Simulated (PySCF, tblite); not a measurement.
# C₄H₉SeSi radical: geometry, infrared bands and EPR parameters

Wanted: the infrared bands and EPR parameters of C₄H₉SeSi radical (`[SeH][C@H]1CC[CH][SiH2]1`), by calculation.

Programs: tblite 0.8.0 and PySCF 2.14.0, with density-fitted response routines of our own. Each step states its level of theory. These are calculated values for one molecule in the gas phase, unless marked as measured. Atoms count from 0, in the outputs and in this text.

### 1 Starting geometry

15 atoms, charge 0, multiplicity 2; geometry from: force field or distance geometry start.

Bonds of the start (Å): Se0–C1 1.94, C1–C2 1.52, C2–C3 1.50, C3–C4 1.52, C4–Si5 1.87, Si5–C1 1.88, Se0–H6 1.53, C1–H7 1.10, C2–H8 1.09, C2–H9 1.13, C3–H10 1.11, C3–H11 1.13, C4–H12 1.12, Si5–H13 1.45, Si5–H14 1.47.

### 2 Relaxing the molecule with GFN2-xTB

The job: settings as JSON, then the geometry in Å.

```
{"job": {"kind": "relax", "xc": "GFN2-xTB", "basis": "xTB"}, "charge": 0, "multiplicity": 2}
Se     1.533300    -0.619000     1.452300
C      0.740300     0.762300     0.344200
C      0.542300     0.150300    -1.027900
C     -0.378500    -1.007400    -0.798600
C     -1.694800    -0.474900    -0.249400
Si    -1.082500     0.975600     0.766800
H      3.034600    -0.795500     1.220200
H      1.297900     1.707500     0.337800
H      1.493200    -0.113100    -1.498700
H     -0.041600     0.890000    -1.646800
H     -0.550900    -1.565700    -1.746500
H      0.114900    -1.668700    -0.029500
H     -2.073500    -1.263700     0.454200
H     -1.323500     0.807800     2.189800
H     -1.615600     2.222400     0.210200
```

Run with:

```console
OMP_NUM_THREADS=1 python probes_run.py task.json out
```

One launch serves the whole session: the jobs run in the order shown.

Standard output:

```text
step      E/eV     max force
  0    -487.81037    2.869
  1    -488.07339    1.886
  2    -488.30362    1.132
  3    -488.42927    0.851
  4    -488.53663    0.778
  5    -488.60524    0.762
  6    -488.67245    0.559
  7    -488.72424    0.572
  8    -488.77014    0.514
  9    -488.80938    0.369
 10    -488.84178    0.409
 11    -488.86171    0.406
 12    -488.87680    0.307
 13    -488.88928    0.241
 14    -488.89751    0.238
 15    -488.90506    0.226
 16    -488.91366    0.241
 17    -488.92242    0.279
 18    -488.93051    0.326
 19    -488.93743    0.288
 20    -488.94347    0.207
 21    -488.94927    0.201
 22    -488.95402    0.238
 23    -488.95725    0.215
 24    -488.95935    0.215
 25    -488.96159    0.141
 26    -488.96413    0.146
 27    -488.96848    0.203
 28    -488.97067    0.155
 29    -488.97231    0.083
 30    -488.97310    0.077
 31    -488.97399    0.073
 32    -488.97492    0.080
 33    -488.97583    0.081
 34    -488.97649    0.059
 35    -488.97694    0.057
 36    -488.97734    0.057
 37    -488.97788    0.076
 38    -488.97869    0.087
 39    -488.97973    0.078
 40    -488.98075    0.063
 41    -488.98149    0.056
 42    -488.98199    0.047
 43    -488.98242    0.042
 44    -488.98279    0.041
 45    -488.98306    0.037
 46    -488.98327    0.033
 47    -488.98351    0.031
 48    -488.98380    0.040
 49    -488.98408    0.040
 50    -488.98429    0.047
 51    -488.98451    0.047
 52    -488.98482    0.057
 53    -488.98525    0.063
 54    -488.98563    0.047
 55    -488.98583    0.035
 56    -488.98593    0.030
 57    -488.98602    0.026
 58    -488.98614    0.031
 59    -488.98625    0.027
 60    -488.98632    0.025
 61    -488.98639    0.025
 62    -488.98648    0.026
 63    -488.98659    0.030
 64    -488.98670    0.020
 65    -488.98676    0.018
 66    -488.98681    0.018
 67    -488.98687    0.024
 68    -488.98694    0.024
 69    -488.98700    0.017
 70    -488.98703    0.012
 71    -488.98705    0.011
 72    -488.98707    0.014
 73    -488.98710    0.013
 74    -488.98713    0.012
 75    -488.98714    0.012
 76    -488.98716    0.011
 77    -488.98718    0.012
 78    -488.98720    0.011
 79    -488.98721    0.010
 80    -488.98722    0.007
```

The steps of the relaxation: (not every step is listed)

| step | energy from step 0 (eV) | largest force (eV/Å) |
| --- | --- | --- |
| 0 | 0.0000 | 2.8687 |
| 1 | -0.2630 | 1.8856 |
| 2 | -0.4933 | 1.1323 |
| 3 | -0.6189 | 0.8507 |
| 4 | -0.7263 | 0.7776 |
| 5 | -0.7949 | 0.7618 |
| 6 | -0.8621 | 0.5586 |
| 7 | -0.9139 | 0.5716 |
| 8 | -0.9598 | 0.5139 |
| 14 | -1.0871 | 0.2382 |
| 20 | -1.1331 | 0.2066 |
| 26 | -1.1538 | 0.1463 |
| 32 | -1.1646 | 0.0803 |
| 38 | -1.1683 | 0.0866 |
| 44 | -1.1724 | 0.0406 |
| 50 | -1.1739 | 0.0469 |
| 56 | -1.1756 | 0.0297 |
| 62 | -1.1761 | 0.0265 |
| 68 | -1.1766 | 0.0241 |
| 74 | -1.1768 | 0.0124 |
| 75 | -1.1768 | 0.0117 |
| 76 | -1.1768 | 0.0114 |
| 77 | -1.1768 | 0.0122 |
| 78 | -1.1768 | 0.0107 |
| 79 | -1.1768 | 0.0100 |
| 80 | -1.1769 | 0.0071 |

Close pairs (by a distance rule), those that changed most:

| bond | before (Å) | after (Å) | change (Å) |
| --- | --- | --- | --- |
| Se0–H6 | 1.529 | 1.455 | -0.074 |
| C4–H12 | 1.123 | 1.077 | -0.046 |
| Se0–C1 | 1.940 | 1.984 | +0.044 |
| C3–C4 | 1.522 | 1.479 | -0.043 |
| C1–Si5 | 1.883 | 1.922 | +0.039 |
| C2–H9 | 1.127 | 1.093 | -0.034 |
| C2–C3 | 1.497 | 1.530 | +0.033 |
| C4–Si5 | 1.874 | 1.846 | -0.028 |

The final coordinates are the input of the step that follows.

### 3 Harmonic vibrations with GFN2-xTB

The job: settings as JSON, then the geometry in Å.

```
{"job": {"kind": "ir", "xc": "GFN2-xTB", "basis": "xTB"}, "charge": 0, "multiplicity": 2}
Se     1.738778    -0.240653     1.702895
C      0.712014     0.774756     0.342047
C      0.631826     0.012245    -0.970980
C     -0.422193    -1.087593    -0.831378
C     -1.575652    -0.546064    -0.079608
Si    -1.108997     0.919639     0.940994
H      2.956052    -0.343126     0.912188
H      1.235622     1.723933     0.228601
H      1.598773    -0.404605    -1.267532
H      0.315462     0.713169    -1.748237
H     -0.713040    -1.502477    -1.800799
H      0.017211    -1.917714    -0.256234
H     -2.506701    -1.087616    -0.094532
H     -1.222197     0.785237     2.396435
H     -1.661372     2.208860     0.504227
```

Standard output:

```text
mode    cm-1     km/mol
  1      93.0      0.10
  2     144.1      1.54
  3     172.4      1.85
  4     182.9     10.36
  5     287.2      4.55
  6     419.2      6.32
  7     452.1     10.45
  8     458.4     23.70
  9     473.7     59.09
 10     541.2      4.88
 11     599.3     63.36
 12     636.6     23.55
 13     667.7    122.28
 14     761.8     68.11
 15     785.9    132.00
 16     808.8    110.01
 17     848.8     40.61
 18     929.9      9.76
 19     973.8      1.64
 20    1026.4      4.22
 21    1075.6     11.62
 22    1091.2      7.12
 23    1128.1      4.68
 24    1161.3     18.50
 25    1217.4      6.73
 26    1239.1      4.01
 27    1294.9      3.53
 28    1316.6      5.65
 29    1429.0     16.70
 30    1482.7      4.80
 31    1975.2    489.21
 32    2201.4    399.21
 33    2235.1    176.43
 34    2836.3     14.24
 35    2940.4     45.74
 36    2942.4     25.18
 37    2952.7     25.40
 38    2962.8     53.92
 39    3093.2     30.25
```

Which atoms move in the most intense modes:

| cm⁻¹ | km/mol | atoms |
| --- | --- | --- |
| 599 | 63.4 | C1 36 %, H13 25 % |
| 668 | 122.3 | H14 27 %, H6 24 %, H13 21 % |
| 762 | 68.1 | H6 30 %, C1 27 % |
| 786 | 132.0 | H14 38 %, H13 38 % |
| 809 | 110.0 | C4 22 %, Si5 20 % |
| 1975 | 489.2 | H6 99 % |
| 2201 | 399.2 | H14 83 %, H13 13 % |
| 2235 | 176.4 | H13 84 %, H14 14 % |

### 4 EPR parameters: B3LYP/def2-TZVP-core+pcH-1

The job, as its differences from that of step 3:

```diff
@@ -1,2 +1,2 @@
-{"job": {"kind": "ir", "xc": "GFN2-xTB", "basis": "xTB"}, "charge": 0, "multiplicity": 2}
+{"job": {"kind": "epr", "basis": "pcH-1"}, "charge": 0, "multiplicity": 2}
 Se     1.738778    -0.240653     1.702895
```

Level: UKS B3LYP, def2-TZVP-core on Se, pcH-1 on C H Si, non-relativistic, mean-field spin-orbit, GIAO.

Standard output:

```text
UKS, coarse grid
  cycle   1  E = -2848.83745534  |g| = 1.47e+00
  cycle   2  E = -2848.80993134  |g| = 6.39e-01
  cycle   3  E = -2848.83135385  |g| = 4.31e-01
  cycle   4  E = -2848.90374031  |g| = 1.02e-01
  cycle   5  E = -2848.90881766  |g| = 2.01e-02
  cycle   6  E = -2848.90900550  |g| = 6.57e-03
  cycle   7  E = -2848.90902648  |g| = 1.11e-03
  cycle   8  E = -2848.90902852  |g| = 5.63e-04
UKS, final grid
  cycle   1  E = -2848.90905486  |g| = 5.33e-04
  cycle   2  E = -2848.90905482  |g| = 7.02e-04
  cycle   3  E = -2848.90905496  |g| = 6.84e-05
  cycle   4  E = -2848.90905496  |g| = 4.79e-05
  cycle   5  E = -2848.90905496  |g| = 1.52e-05
E = -2848.90905496 Eh   <S^2> = 0.7536 (exact 0.7500)
g shifts (ppm)      1          2          3
  rmc          -125       -125       -125
  gc             15         15         10
  oz_so           0        530       3131
  total        -110        420       3017
hyperfine (MHz)  atom isotope    a_iso     a_fc   dipolar eigenvalues
    0  77Se      -3.85      -3.95     -0.97     -0.77      1.73
    1   13C      -2.48      -2.47     -0.87     -0.48      1.36
    2   13C      10.81      10.81     -1.53     -1.12      2.65
    3   13C     -29.70     -29.71     -3.05      1.01      2.05
    4   13C      80.05      80.14    -74.32    -73.11    147.43
    5  29Si      47.70      47.77     -2.35     -0.90      3.26
    6    1H      -0.66      -0.67     -0.79     -0.71      1.50
    7    1H       2.07       2.07     -1.50     -1.28      2.78
    8    1H       0.85       0.85     -1.98     -1.55      3.53
    9    1H      -2.27      -2.27     -3.44     -2.47      5.91
   10    1H      61.97      61.97     -4.71     -3.78      8.49
   11    1H     158.40     158.40     -6.05     -2.65      8.71
   12    1H     -55.86     -55.88    -35.46     -0.73     36.19
   13    1H      48.36      48.36     -3.14     -1.90      5.04
   14    1H      64.28      64.28     -3.34     -1.77      5.11
```

Wall time 3.3 min (1 thread of Arm Neoverse V2, shared host); peak memory 1.3 GiB.

Principal g values 2.00221, 2.00274, 2.00534; g(iso) = 2.00343, against 2.00232 for a free electron.

Hyperfine couplings, nucleus by nucleus at this fixed geometry (no averaging over rotations):

| nuclei | isotope | a(iso) (MHz) | a(iso) (G, at g = 2.0023) | largest dipolar term (MHz) |
| --- | --- | --- | --- | --- |
| H11 | 1H | 158.4 | 56.5 | 8.7 |
| C4 | 13C | 80.0 | 28.6 | 147.4 |
| H14 | 1H | 64.3 | 22.9 | 5.1 |
| H10 | 1H | 62.0 | 22.1 | 8.5 |
| H12 | 1H | -55.9 | -19.9 | 36.2 |
| H13 | 1H | 48.4 | 17.3 | 5.0 |
| Si5 | 29Si | 47.7 | 17.0 | 3.3 |
| C3 | 13C | -29.7 | -10.6 | -3.1 |
| C2 | 13C | 10.8 | 3.9 | 2.6 |
| Se0 | 77Se | -3.9 | -1.4 | 1.7 |
| C1 | 13C | -2.5 | -0.9 | 1.4 |
| H9 | 1H | -2.3 | -0.8 | 5.9 |
| H7 | 1H | 2.1 | 0.7 | 2.8 |
| H8 | 1H | 0.9 | 0.3 | 3.5 |

Mulliken spin populations:

Se0 0.00; C1 0.00; C2 0.01; C3 -0.09; C4 0.99; Si5 -0.03; H6 0.00; H7 0.00; H8 0.00; H9 0.00; H10 0.02; H11 0.06; H12 -0.04; H13 0.03; H14 0.04

In first order the couplings over 0.8 MHz of 1H give 256 distinct lines over 140.6 G.

The fields below are evaluated on a grid from the run's orbitals.

ELF in a plane through or near 4 of the atoms.

Ten even steps from ' ' (0.00) to '@' (1.00):
```
                                                        
                                                        
                                                        
                                                        
                              ..::::....                
                          ..::::==++**==..              
                    ::::--**==    ..**++::              
                  --******@@##--##--::--..              
          ..      ==**::++##%%::..--##==..              
        ..::::    ::++**++##--::##%%%%**::..            
          ..      ..==####**::..++######++--..          
                --##%%##::**##++**####****==..          
              ::@@@@@@@@**%%##==++==::::::..            
              --@@@@@@##::::**@@@@%%::                  
              ..**%%++::  ..%%@@@@@@**                  
                          ..%%@@@@@@##                  
                            ++%%@@%%--                  
                                                        
                                                        
                                                        
```
The map spans 11.2 Å across and 9.9 Å up, centred on the molecule. Atoms in the plane (x, y in Å): C1 (-0.8, 0.7), Si5 (1.0, 1.4), H8 (-1.5, -1.3), H10 (0.9, -2.3).

On the surface of density 0.002 e/bohr³ the electrostatic potential runs from -0.95 V near Se0 to 1.04 V near Si5.

The spin density lies nearest to C4 67 %; H12 9 %; H11 7 %.

### 5 Summary of results

```
                                                                  quantity                  value
                                 strongest single infrared mode (GFN2-xTB)  1975 cm⁻¹, 489 km/mol
                                              zero-point energy (GFN2-xTB)          68.4 kcal/mol
                                                            g(iso) (B3LYP)                2.00343
                                                                      ⟨S²⟩     0.754 (exact 0.75)
                                                            largest a(iso)   1H on H11, 158.4 MHz
potential on the surface of density 0.002 e/bohr³, 1st and 99th percentile     -0.95 V and 1.04 V
```

What this shows: Over 80 steps the energy fell by 1.177 eV; of the close pairs, Se0–H6 changed most, 1.529 to 1.455 Å. All 39 modes are real, so the xTB geometry is a minimum. The strongest single mode, at 1975 cm⁻¹, moves mainly H6. Unscaled tight-binding wavenumbers are off by several per cent, some by more. Its intensities can rank the bands wrongly. Most of the unpaired spin sits on C4 (0.99 e). The isotropic g lies 1.1 ppt above the free-electron value. The hyperfine terms hold no scalar relativity, which the heavier nuclei need. These values are for one conformer; the search (at its own cheap level) found 2 more, at 0.39, 1.08 kcal/mol, and measured spectra average over such forms.
